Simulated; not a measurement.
**CaH4 (tetrahydride): the structure under pressure**

Program: an electronic-structure code. Level of theory: DFT PBEsol, scalar-relativistic, plane waves, PAW. These are calculated values, not measurements.

**1. The system as given**

Symmetry: I4/mmm, No. 139, tetragonal system. The conventional cell has a = 3.200 Å, b = 3.200 Å, c = 6.100 Å, α = 90.00°, β = 90.00°, γ = 90.00°. Around Ca (site symmetry 4/mmm) lie 16 H at 2.21 to 2.29 Å. Around H (site symmetry -4m2) lie 8 H at 1.98 to 2.26 Å and 4 Ca at 2.21 Å. H (site symmetry 4mm) is surrounded by 1 H at 0.73 Å.

Coordinates:

```cif
data_structure
_symmetry_space_group_name_H-M 'P 1'
_symmetry_Int_Tables_number 1
_cell_length_a 3.7977
_cell_length_b 3.7977
_cell_length_c 3.7977
_cell_angle_alpha 130.166
_cell_angle_beta 130.166
_cell_angle_gamma 73.142
_cell_volume 31.23
loop_
_atom_site_label
_atom_site_type_symbol
_atom_site_fract_x
_atom_site_fract_y
_atom_site_fract_z
_atom_site_occupancy
Ca1 Ca 0.00000 0.00000 0.00000 1
H1 H 0.75000 0.25000 0.50000 1
H2 H 0.25000 0.75000 0.50000 1
H3 H 0.44000 0.44000 0.00000 1
H4 H 0.56000 0.56000 0.00000 1
```

**2. Cell and atoms relaxed at 25 GPa**

input.yaml

```yaml
crystal:
  lattice:
    - [-1.6, 1.6, 3.05]
    - [1.6, -1.6, 3.05]
    - [1.6, 1.6, -3.05]
  atoms:
    - { symbol: Ca, position: [0.0, 0.0, 0.0] }
    - { symbol: H, position: [0.75, 0.25, 0.5] }
    - { symbol: H, position: [0.25, 0.75, 0.5] }
    - { symbol: H, position: [0.44, 0.44, 0.0] }
    - { symbol: H, position: [0.56, 0.56, 0.0] }
scf:
  occupations: { method: gaussian, width: 0.03 }
output:
  forces: true
  stress: true
  eigenvalues: true
  write_density: true
  write_potential: true
  elf: true
  volumetric_format: npy
hamiltonian:
  xc: pbesol
basis:
  ecutwfc: 600
kpoints:
  mp_grid: { grid: [10, 10, 10] }
relax:
  f_tol: 0.002
  max_steps: 60
  cell: { stress_tol: 0.03, p_target: 25 }
```

Command:

```console
$ dft run input.yaml --threads 1 --pin off --max-ram 2867MiB --backend cpu --events-out ev --progress --plain --runs-dir out
```

**Question.** How long does this run take on 1 thread of Intel Xeon at 2.30GHz, shared host, and how much memory does it need?

About 31 s, with a peak of 0.43 GiB.
